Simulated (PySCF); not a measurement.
# C₆CoN₆ (-2): ligand-field states, part 2 of 3

PySCF 2.14.0. Atoms count from 0.

## 5. Ligand-field states: state-averaged CASSCF (polar angle and twist at [54.7356, 45]°) in water

Job settings and geometry (Å):

```
{"job": {"kind": "lf", "basis": {"metal": "x2c-TZVPall", "ligand": "x2c-SVPall"}, "nevpt": true, "solvent": "water", "reuse": true}, "charge": -2, "metal": "Co", "open_shell": "d5"}
Co     0.000000     0.000000     0.000000
C      1.455885    -0.603047     1.114286
N      2.334696    -0.967063     1.786900
C     -0.205688     1.562357     1.114286
N     -0.329847     2.505437     1.786900
C     -1.250197    -0.959310     1.114286
N     -2.004849    -1.538375     1.786900
C      1.455885     0.603047    -1.114286
N      2.334696     0.967063    -1.786900
C     -1.250197     0.959310    -1.114286
N     -2.004849     1.538375    -1.786900
C     -0.205688    -1.562357    -1.114286
N     -0.329847    -2.505437    -1.786900
```

With the program's defaults for keys left out, this is: state-averaged CASSCF of the metal d shell, SC-NEVPT2 on the averaged canonical orbitals, state-interaction spin-orbit coupling.

The log of the run:

```text
basis functions 216, electrons 107, active (5e, 5o)
start from the orbitals of the previous structure
stage 1: DIIS on the effective Fock matrix, level shift 0.30
cycle   1  E = -1929.4645059477  dE = -1.929e+03  max|g| = 3.207e+00
cycle   2  E = -1943.0106371086  dE = -1.355e+01  max|g| = 7.152e-01
cycle   3  E = -1944.0258798719  dE = -1.015e+00  max|g| = 6.978e-01
cycle   4  E = -1944.9538793890  dE = -9.280e-01  max|g| = 5.453e-01
cycle   5  E = -1945.1118989677  dE = -1.580e-01  max|g| = 3.870e-01
cycle   6  E = -1945.1548870344  dE = -4.299e-02  max|g| = 3.240e-01
cycle   7  E = -1945.1727284831  dE = -1.784e-02  max|g| = 2.572e-01
cycle   8  E = -1944.9911647882  dE =  1.816e-01  max|g| = 5.112e-01
cycle   9  E = -1944.7457906736  dE =  2.454e-01  max|g| = 6.921e-01
cycle  10  E = -1944.7231521337  dE =  2.264e-02  max|g| = 6.773e-01
cycle  11  E = -1944.6340571994  dE =  8.909e-02  max|g| = 6.704e-01
cycle  12  E = -1944.4024235875  dE =  2.316e-01  max|g| = 7.139e-01
cycle  13  E = -1943.9286167719  dE =  4.738e-01  max|g| = 8.994e-01
cycle  14  E = -1943.3258166229  dE =  6.028e-01  max|g| = 1.111e+00
cycle  15  E = -1943.1942868402  dE =  1.315e-01  max|g| = 1.143e+00
stage 2: quasi-Newton rotations from the point of smallest gradient
cycle  18  E = -1945.2647933105  dE = -9.206e-02  max|g| = 1.198e-01
cycle  19  E = -1945.3207663612  dE = -5.597e-02  max|g| = 7.390e-02
cycle  20  E = -1945.3305118451  dE = -9.745e-03  max|g| = 2.868e-02
cycle  21  E = -1945.3324446070  dE = -1.933e-03  max|g| = 1.127e-02
cycle  22  E = -1945.3328601638  dE = -4.156e-04  max|g| = 5.591e-03
cycle  23  E = -1945.3329324754  dE = -7.231e-05  max|g| = 1.304e-03
cycle  24  E = -1945.3329446878  dE = -1.221e-05  max|g| = 4.508e-04
cycle  25  E = -1945.3329465071  dE = -1.819e-06  max|g| = 1.684e-04
cycle  26  E = -1945.3329468466  dE = -3.395e-07  max|g| = 9.276e-05
cycle  27  E = -1945.3329469358  dE = -8.921e-08  max|g| = 5.789e-05
cycle  28  E = -1945.3329469542  dE = -1.847e-08  max|g| = 2.073e-05
cycle  29  E = -1945.3329469583  dE = -4.099e-09  max|g| = 1.317e-05
cycle  30  E = -1945.3329469590  dE = -7.108e-10  max|g| = 5.839e-06
converged average energy = -1945.3329469590

 mult deg   label        CASSCF/cm-1   NEVPT2/cm-1
   2   2   2E                  0.0           0.0
   2   1   2A1              -883.9        7614.1
   4   2   4E                 45.1       53338.8
   4   1   4A2               -89.0       54820.7
   4   2   4E               6535.5       58580.1
   4   1   4A1              5974.3       59465.1
   2   2   2E              10464.9       62911.3
   2   1   2A2             10421.9       64258.2
   2   1   2A2             15102.8       67780.0
   2   1   2A1             16552.5       68259.3
   2   1   2A1             23119.7       69428.8
   2   2   2E              17035.1       69750.2
   2   2   2E              23191.8       72105.9
   2   2   2E              20010.0       72347.5
   2   2   2E              24235.3       76218.2
   2   1   2A2             24359.4       76273.8
   2   1   2A1             29639.5       83439.7
   6   1   6A1               838.9       84791.8
   2   2   2E              35809.1      100377.9
   4   1   4A1             22184.0      101887.3
   4   2   4E              24272.0      102221.9
   2   1   2A1             33832.3      108746.3
   4   1   4A2             36282.7      109069.6
   4   2   4E              32435.1      112064.2
   4   2   4E              33477.3      112847.0
   4   1   4A1             33205.8      112922.6
   2   1   2A1             41383.1      118546.5
   2   2   2E              41328.4      118637.2
   2   2   2E              44313.4      118943.5
   2   1   2A2             47435.5      122280.8
   2   2   2E              46784.0      122581.0
   2   2   2E              47462.3      122840.6
   2   1   2A2             47722.1      122911.0
   2   1   2A1             50355.3      123163.4
   2   1   2A1             47404.4      123356.0
   4   1   4A2             46514.2      123366.8
   2   2   2E              48578.8      123377.8
   2   1   2A2             48826.2      123720.7
   2   2   2E              54954.3      123798.2
   4   2   4E              48511.4      125288.3
   2   2   2E              63505.3      128149.6
   2   1   2A2             59178.4      132784.2
   2   2   2E              62485.0      132862.6
   2   2   2E              61450.8      134969.2
   2   1   2A1             63893.6      136061.1
   2   2   2E              73461.2      142375.3
   2   1   2A2             75240.0      144037.9
   2   1   2A1             78303.0      144464.4
   2   2   2E              80530.4      147007.8
   4   1   4A2             74198.9      156076.8
   4   2   4E              74231.8      156756.9
   4   1   4A1             80054.5      158872.0
   4   2   4E              80973.0      160177.4
   2   1   2A1            151484.5      161273.6
   2   1   2A2             84951.8      162386.0
   2   2   2E              85189.7      163016.5
   2   1   2A1             92423.7      166683.2
   2   2   2E              94145.8      168205.8
   2   2   2E              97808.0      169673.5
   2   1   2A2             89138.4      169733.6

spin-orbit levels / cm-1
      0.00  x2  2E 1.00
    663.84  x2  2E 1.00
   7978.33  x2  2A1 1.00
  53530.49  x2  4E 1.00
  53615.07  x2  4E 0.99
  53707.54  x2  4E 0.99
  53807.08  x2  4E 1.00
  55145.18  x2  4A2 0.99
  55165.65  x2  4A2 0.99
  58857.00  x2  4E 1.00
  58903.37  x2  4E 0.99
  58949.58  x2  4E 0.99
  58999.54  x2  4E 0.99
  59818.58  x2  4A1 0.98
  59825.52  x2  4A1 0.99
  63113.18  x2  2E 1.00
  63365.56  x2  2E 0.98
  64613.02  x2  2A2 0.98
  68124.88  x2  2A2 0.98
  68624.69  x2  2A1 0.97
  69707.84  x2  2A1 0.88 2E 0.12
  70076.03  x2  2E 0.87 2A1 0.11
  70192.70  x2  2E 0.99
  72359.67  x2  2E 0.99
  72567.18  x2  2E 0.97
  72705.18  x2  2E 0.99
  72717.15  x2  2E 0.98
  76478.13  x2  2E 1.00
  76623.24  x2  2A2 0.88 2E 0.12
  76683.38  x2  2E 0.88 2A2 0.12
```

Run time: 29 s. Hardware: 1 thread of Intel Xeon Platinum 8488C, shared host; peak memory 0.67 GiB.

Warnings kept with the result: an active orbital is not mainly the metal shell.

An active orbital is only 65 % metal, under the run's own bar for a metal shell, so levels, ζ, ground spin and magnetism of this run may not be those of the metal's shell and are not read here.

## 6. Ligand-field states: state-averaged CASSCF (polar angle and twist at [52, 30]°) in water

Job settings and geometry (Å):

```
{"job": {"kind": "lf", "basis": {"metal": "x2c-TZVPall", "ligand": "x2c-SVPall"}, "nevpt": true, "solvent": "water", "reuse": true}, "charge": -2, "metal": "Co", "open_shell": "d5"}
Co     0.000000     0.000000     0.000000
C      1.469039    -0.393628     1.188227
N      2.355790    -0.631232     1.905472
C     -0.393628     1.469039     1.188227
N     -0.631232     2.355790     1.905472
C     -1.075411    -1.075411     1.188227
N     -1.724558    -1.724558     1.905472
C      1.469039     0.393628    -1.188227
N      2.355790     0.631232    -1.905472
C     -1.075411     1.075411    -1.188227
N     -1.724558     1.724558    -1.905472
C     -0.393628    -1.469039    -1.188227
N     -0.631232    -2.355790    -1.905472
```

Method: state-averaged CASSCF of the metal d shell, SC-NEVPT2 on the averaged canonical orbitals, state-interaction spin-orbit coupling.

The log of the run:

```text
basis functions 216, electrons 107, active (5e, 5o)
start from the orbitals of the previous structure
stage 1: DIIS on the effective Fock matrix, level shift 0.30
cycle   1  E = -1931.5828376295  dE = -1.932e+03  max|g| = 3.045e+00
cycle   2  E = -1943.0709932434  dE = -1.149e+01  max|g| = 7.195e-01
cycle   3  E = -1944.9581056834  dE = -1.887e+00  max|g| = 2.869e-01
cycle   4  E = -1944.9743639492  dE = -1.626e-02  max|g| = 4.325e-01
cycle   5  E = -1945.1381214806  dE = -1.638e-01  max|g| = 1.404e-01
cycle   6  E = -1945.2816975720  dE = -1.436e-01  max|g| = 1.322e-01
cycle   7  E = -1945.0461124633  dE =  2.356e-01  max|g| = 4.620e-01
cycle   8  E = -1944.0308078015  dE =  1.015e+00  max|g| = 9.731e-01
cycle   9  E = -1943.2614824422  dE =  7.693e-01  max|g| = 1.229e+00
cycle  10  E = -1942.7393911808  dE =  5.221e-01  max|g| = 1.438e+00
cycle  11  E = -1942.6019324579  dE =  1.375e-01  max|g| = 1.486e+00
cycle  12  E = -1942.5112088145  dE =  9.072e-02  max|g| = 1.501e+00
cycle  13  E = -1942.3870363726  dE =  1.242e-01  max|g| = 1.518e+00
cycle  14  E = -1942.1823414804  dE =  2.047e-01  max|g| = 1.555e+00
cycle  15  E = -1942.0145833433  dE =  1.678e-01  max|g| = 1.575e+00
stage 2: quasi-Newton rotations from the point of smallest gradient
cycle  18  E = -1945.3087585569  dE = -2.706e-02  max|g| = 5.201e-02
cycle  19  E = -1945.3206613186  dE = -1.190e-02  max|g| = 2.866e-02
cycle  20  E = -1945.3245367799  dE = -3.875e-03  max|g| = 7.572e-03
cycle  21  E = -1945.3249356108  dE = -3.988e-04  max|g| = 3.753e-03
cycle  22  E = -1945.3250491208  dE = -1.135e-04  max|g| = 1.725e-03
cycle  23  E = -1945.3250624874  dE = -1.337e-05  max|g| = 8.240e-04
cycle  24  E = -1945.3250667310  dE = -4.244e-06  max|g| = 4.673e-04
cycle  25  E = -1945.3250678090  dE = -1.078e-06  max|g| = 2.165e-04
cycle  26  E = -1945.3250680351  dE = -2.261e-07  max|g| = 5.552e-05
cycle  27  E = -1945.3250680637  dE = -2.858e-08  max|g| = 1.858e-05
cycle  28  E = -1945.3250680666  dE = -2.909e-09  max|g| = 9.077e-06
converged average energy = -1945.3250680666

 mult deg   label        CASSCF/cm-1   NEVPT2/cm-1
   2   2   2E                  0.0           0.0
   2   1   2A1               224.6       23492.9
   4   2   4E                159.3       53764.2
   4   2   4E               6667.3       57987.3
   4   1   4A2               430.8       58493.4
   4   1   4A1              4668.8       60722.7
   2   2   2E              11040.9       63245.5
   2   1   2A1             14966.8       65609.7
   2   2   2E              16960.9       66040.1
   2   1   2A1             21000.4       66091.2
   2   1   2A2             11273.8       66558.5
   2   1   2A2             15330.1       67603.7
   2   2   2E              20826.1       71569.1
   2   2   2E              24490.5       74145.4
   2   2   2E              20144.5       74946.1
   2   1   2A2             24089.0       76053.2
   2   1   2A1             28419.4       80666.5
   6   1   6A1              -274.6       83908.0
   4   1   4A1             21426.9      100597.3
   4   2   4E              23345.0      100756.2
   2   2   2E              36382.7      105384.7
   4   1   4A2             34660.8      107636.8
   4   2   4E              28684.4      108487.4
   2   1   2A1             33404.3      108810.1
   4   2   4E              32138.0      110601.2
   4   1   4A1             32188.7      111583.3
   2   2   2E              40833.7      114905.0
   2   2   2E              39511.5      115412.7
   2   1   2A1             39832.9      115844.4
   4   1   4A2             40234.1      116764.8
   2   1   2A2             42199.0      117198.4
   2   2   2E              45447.9      118895.4
   2   1   2A2             46764.9      119850.9
   2   1   2A1             45808.9      119923.8
   2   2   2E              51094.7      120268.2
   2   2   2E              46003.9      121282.7
   2   1   2A1             48718.4      121529.3
   2   2   2E              47423.1      121598.8
   2   1   2A2             48287.7      123011.0
   2   2   2E              56551.9      123803.0
   4   2   4E              47404.3      123920.0
   2   1   2A2             51413.7      125320.8
   2   2   2E              61829.4      128613.5
   2   2   2E              61253.8      133920.1
   2   1   2A1             63547.5      134526.9
   2   1   2A1             70514.2      136274.1
   2   2   2E              68804.1      136865.1
   2   1   2A2             75409.5      142662.4
   2   2   2E              79135.0      145462.2
   4   1   4A2             70670.5      150450.3
   4   2   4E              69574.3      151607.4
   4   1   4A1             74082.5      152190.4
   4   2   4E              76898.5      156034.5
   2   1   2A1            146207.8      156812.7
   2   1   2A2             80945.6      157885.2
   2   2   2E              81412.3      158396.1
   2   1   2A1             84404.3      159573.4
   2   1   2A1             88764.1      163510.7
   2   2   2E              93323.7      163643.9
   2   1   2A2             85253.6      163969.8

spin-orbit levels / cm-1
      0.00  x2  2E 1.00
    742.72  x2  2E 1.00
  23865.36  x2  2A1 1.00
  53901.47  x2  4E 0.99
  54047.47  x2  4E 1.00
  54191.74  x2  4E 1.00
  54334.90  x2  4E 1.00
  58290.70  x2  4E 0.99
  58308.63  x2  4E 0.96 4A2 0.03
  58361.89  x2  4E 0.95 4A2 0.05
  58457.07  x2  4E 0.98
  58849.70  x2  4A2 0.95 4E 0.03
  58897.54  x2  4A2 0.93 4E 0.07
  61087.29  x2  4A1 0.99
  61126.69  x2  4A1 0.98
  63408.24  x2  2E 1.00
  63803.84  x2  2E 0.99
  65945.73  x2  2A1 0.94 2A2 0.04
  66316.62  x2  2E 0.72 2A1 0.25
  66468.48  x2  2A1 0.69 2E 0.20 2A2 0.10
  66472.94  x2  2E 0.99
  67063.40  x2  2A2 0.84 2E 0.06 2A1 0.06
  67999.96  x2  2A2 0.99
  71847.75  x2  2E 0.99
  72091.53  x2  2E 0.99
  74254.63  x2  2E 1.00
  74800.21  x2  2E 1.00
  75292.68  x2  2E 1.00
  75375.65  x2  2E 1.00
  76438.99  x2  2A2 1.00
```

Run time: 28 s. Hardware: 1 thread of Intel Xeon Platinum 8488C, shared host; peak memory 0.63 GiB.

Warnings kept with the result: an active orbital is not mainly the metal shell.

An active orbital is only 63 % metal, under the run's own bar for a metal shell, so levels, ζ, ground spin and magnetism of this run may not be those of the metal's shell and are not read here.

## 7. Ligand-field states: state-averaged CASSCF (polar angle and twist at [50, 15]°) in water

Job settings and geometry (Å):

```
{"job": {"kind": "lf", "basis": {"metal": "x2c-TZVPall", "ligand": "x2c-SVPall"}, "nevpt": true, "solvent": "water", "reuse": true}, "charge": -2, "metal": "Co", "open_shell": "d5"}
Co     0.000000     0.000000     0.000000
C      1.465817    -0.192979     1.240580
N      2.350624    -0.309466     1.989428
C     -0.565784     1.365924     1.240580
N     -0.907307     2.190433     1.989428
C     -0.900033    -1.172946     1.240580
N     -1.443317    -1.880967     1.989428
C      1.465817     0.192979    -1.240580
N      2.350624     0.309466    -1.989428
C     -0.900033     1.172946    -1.240580
N     -1.443317     1.880967    -1.989428
C     -0.565784    -1.365924    -1.240580
N     -0.907307    -2.190433    -1.989428
```

Level: state-averaged CASSCF of the metal d shell, SC-NEVPT2 on the averaged canonical orbitals, state-interaction spin-orbit coupling.

The log of the run:

```text
basis functions 216, electrons 107, active (5e, 5o)
start from the orbitals of the previous structure
stage 1: DIIS on the effective Fock matrix, level shift 0.30
cycle   1  E = -1932.5164761828  dE = -1.933e+03  max|g| = 2.698e+00
cycle   2  E = -1942.9577651653  dE = -1.044e+01  max|g| = 7.338e-01
cycle   3  E = -1944.7591278805  dE = -1.801e+00  max|g| = 5.875e-01
cycle   4  E = -1943.5797885587  dE =  1.179e+00  max|g| = 7.374e-01
cycle   5  E = -1942.5625651002  dE =  1.017e+00  max|g| = 1.415e+00
cycle   6  E = -1941.5004545482  dE =  1.062e+00  max|g| = 1.688e+00
cycle   7  E = -1940.9496456098  dE =  5.508e-01  max|g| = 1.880e+00
cycle   8  E = -1940.8519100696  dE =  9.774e-02  max|g| = 1.945e+00
cycle   9  E = -1940.6867713681  dE =  1.651e-01  max|g| = 2.005e+00
cycle  10  E = -1940.7094075873  dE = -2.264e-02  max|g| = 2.022e+00
cycle  11  E = -1940.7221006306  dE = -1.269e-02  max|g| = 2.018e+00
cycle  12  E = -1940.6995616732  dE =  2.254e-02  max|g| = 2.021e+00
cycle  13  E = -1940.9135967954  dE = -2.140e-01  max|g| = 1.946e+00
cycle  14  E = -1942.4556009956  dE = -1.542e+00  max|g| = 1.343e+00
cycle  15  E = -1944.5174787093  dE = -2.062e+00  max|g| = 4.106e-01
stage 2: quasi-Newton rotations from the point of smallest gradient
cycle  17  E = -1944.8692933655  dE = -3.518e-01  max|g| = 4.010e-01
cycle  18  E = -1945.0409230034  dE = -1.716e-01  max|g| = 2.590e-01
cycle  21  E = -1945.1012448594  dE = -6.032e-02  max|g| = 1.213e-01
cycle  22  E = -1945.2325240002  dE = -1.313e-01  max|g| = 1.726e-01
cycle  23  E = -1945.2881373325  dE = -5.561e-02  max|g| = 1.287e-01
cycle  25  E = -1945.2958121371  dE = -7.675e-03  max|g| = 1.251e-01
cycle  26  E = -1945.3122635730  dE = -1.645e-02  max|g| = 5.981e-02
cycle  27  E = -1945.3168683939  dE = -4.605e-03  max|g| = 1.699e-02
cycle  28  E = -1945.3175280677  dE = -6.597e-04  max|g| = 9.663e-03
cycle  29  E = -1945.3177953733  dE = -2.673e-04  max|g| = 3.544e-03
cycle  30  E = -1945.3178576626  dE = -6.229e-05  max|g| = 1.679e-03
cycle  31  E = -1945.3178781971  dE = -2.053e-05  max|g| = 7.351e-04
cycle  32  E = -1945.3178806743  dE = -2.477e-06  max|g| = 2.615e-04
cycle  33  E = -1945.3178811027  dE = -4.284e-07  max|g| = 7.582e-05
cycle  34  E = -1945.3178811426  dE = -3.986e-08  max|g| = 3.478e-05
cycle  35  E = -1945.3178811493  dE = -6.690e-09  max|g| = 1.152e-05
cycle  36  E = -1945.3178811499  dE = -6.817e-10  max|g| = 7.108e-06
converged average energy = -1945.3178811499

 mult deg   label        CASSCF/cm-1   NEVPT2/cm-1
   2   2   2E                  0.0           0.0
   2   1   2A1              4217.5       36943.9
   4   2   4E               -103.6       52431.8
   4   2   4E               6224.1       56443.7
   2   2   2E              15312.2       59317.5
   4   1   4A1              3157.0       60339.7
   4   1   4A2              1123.0       60646.8
   2   1   2A1             12995.5       61379.4
   2   1   2A1             17217.8       61780.6
   2   2   2E              11180.8       62605.7
   2   2   2E              17344.3       63539.4
   2   1   2A2             15791.1       65817.6
   2   1   2A2             11640.1       65920.0
   2   2   2E              24763.7       72225.3
   2   1   2A2             24341.2       76381.4
   2   1   2A1             26806.4       77497.6
   2   2   2E              21486.4       78684.2
   6   1   6A1             -1927.0       81675.5
   4   2   4E              21583.1       98032.3
   4   1   4A1             20088.8       98225.9
   4   2   4E              24791.9      103994.2
   4   1   4A2             30216.7      104937.1
   4   2   4E              30324.6      106532.2
   2   1   2A1             32286.9      106707.8
   4   1   4A1             30713.4      108768.4
   4   1   4A2             36277.7      109540.3
   2   2   2E              40503.1      109806.6
   2   1   2A1             36249.3      110999.1
   2   1   2A2             36303.3      111119.4
   2   2   2E              34559.2      111490.3
   2   2   2E              37929.7      112863.1
   2   2   2E              51224.2      113145.2
   2   1   2A1             41751.9      113794.0
   2   1   2A2             45016.9      114695.6
   2   2   2E              43427.2      114739.4
   2   2   2E              44881.5      114783.3
   2   1   2A2             43562.6      117686.9
   2   2   2E              44237.8      118101.7
   2   2   2E              46279.0      118758.0
   2   1   2A1             48267.4      119434.2
   4   2   4E              45790.0      121485.4
   2   1   2A2             47346.3      121584.9
   2   2   2E              59080.1      125991.7
   2   1   2A1             62372.5      129371.8
   2   1   2A1             65236.6      131024.0
   2   2   2E              61168.8      131039.3
   2   2   2E              64987.5      132081.3
   2   1   2A2             74939.7      139742.9
   4   1   4A2             66979.2      144241.2
   4   1   4A1             68085.6      145222.7
   4   2   4E              64899.5      145539.5
   2   2   2E              77723.4      146858.7
   2   2   2E              76821.8      147973.5
   4   2   4E              72750.7      151362.8
   2   1   2A1             76643.8      151562.4
   2   1   2A2             76787.6      152610.9
   2   1   2A1            140998.6      153320.4
   2   1   2A1             80933.3      157124.2
   2   1   2A2             81346.0      157748.8
   2   2   2E              93477.4      158372.2

spin-orbit levels / cm-1
      0.00  x2  2E 1.00
    841.76  x2  2E 1.00
  37354.62  x2  2A1 1.00
  52559.13  x2  4E 0.99
  52742.58  x2  4E 1.00
  52914.73  x2  4E 1.00
  53083.78  x2  4E 0.99
  56757.24  x2  4E 0.99
  56793.59  x2  4E 0.99
  56888.15  x2  4E 0.99
  57044.38  x2  4E 0.99
  59572.80  x2  2E 0.99
  59887.39  x2  2E 0.99
  60613.26  x2  4A1 0.74 4A2 0.26
  60710.23  x2  4A1 0.91 4A2 0.08
  61027.55  x2  4A2 0.85 4A1 0.08 2A1 0.05
  61242.98  x2  4A2 0.73 4A1 0.26
  61803.74  x2  2A1 0.98
  62269.98  x2  2A1 0.93 4A2 0.06
  62713.11  x2  2E 0.97 2E 0.03
  63116.00  x2  2E 0.72 2E 0.27
  63786.58  x2  2E 0.72 2E 0.27
  64474.83  x2  2E 0.96 2E 0.03
  66264.96  x2  2A2 0.98
  66378.59  x2  2A2 0.98
  72304.45  x2  2E 1.00
  72995.68  x2  2E 1.00
  76813.65  x2  2A2 1.00
  77933.36  x2  2A1 1.00
  79101.80  x2  2E 1.00
```

Wall time 32 s (1 thread of Intel Xeon Platinum 8488C, shared host); peak memory 0.67 GiB.

Warnings kept with the result: an active orbital is not mainly the metal shell.

An active orbital is only 61 % metal, under the run's own bar for a metal shell, so levels, ζ, ground spin and magnetism of this run may not be those of the metal's shell and are not read here.

(Continued in part 3 of 3.)
